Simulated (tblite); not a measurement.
# C23H14Si: electronic excitations, NMR shifts

Programs: tblite 0.8.0 and PySCF 2.14.0, with routines of our own; each step states its level. All values are computed. Atoms count from 0.

## 1. The starting structure

38 atoms, charge 0, multiplicity 1; geometry from: force field, distance geometry or constructed start.

## 2. Geometry optimisation with GFN2-xTB

What the job is given:

```
{"job": {"kind": "relax", "xc": "GFN2-xTB", "basis": "xTB"}, "charge": 0, "multiplicity": 1}
C      5.754800     0.404800     0.641200
C      5.159200     1.662300     0.569800
C      3.779300     1.769700     0.454600
C      2.921100     0.642500     0.386000
C      3.549300    -0.628400     0.465400
C      4.944100    -0.729600     0.583100
C      2.778300    -1.788400     0.404800
C      1.390300    -1.736200     0.287100
C      0.653400    -2.926900     0.235100
C     -0.737000    -2.892700     0.115500
C     -1.418100    -1.674400     0.037200
C     -2.810000    -1.666800    -0.082100
C     -3.549300    -0.483100    -0.157100
C     -4.953500    -0.631700    -0.280500
C     -5.883500     0.417900    -0.375100
Si    -5.403500     2.170000    -0.378000
C     -3.584700     1.983000    -0.198500
C     -2.855500     0.769500    -0.119700
C     -1.415400     0.768900     0.012300
C     -0.623500     1.935800     0.068500
C      0.766000     1.908100     0.190400
C      1.486800     0.701800     0.265500
C      0.727500    -0.487400     0.219200
C     -0.707600    -0.461900     0.085500
H      6.828300     0.312900     0.739500
H      5.771600     2.553700     0.622900
H      3.367900     2.780100     0.405900
H      5.424900    -1.704700     0.640400
H      3.272400    -2.759100     0.461000
H      1.149000    -3.890400     0.294300
H     -1.273200    -3.833800     0.077200
H     -3.330700    -2.620400    -0.113600
H     -5.375400    -1.641400    -0.291100
H     -6.939700     0.198400    -0.445100
H     -5.961000     2.864000     0.797200
H     -3.105600     2.949900    -0.158400
H     -1.079000     2.921000     0.011800
H      1.275600     2.867100     0.220500
```

The run is started by

```
$ OMP_NUM_THREADS=1 python large_run.py task.json out
```

The driver reads the jobs from task.json and runs them one after another.

Q: Estimate the wall time and peak memory of this first job on 1 thread of Arm Neoverse N1, shared host.

About 3.2 s, with a peak of 0.19 GiB.
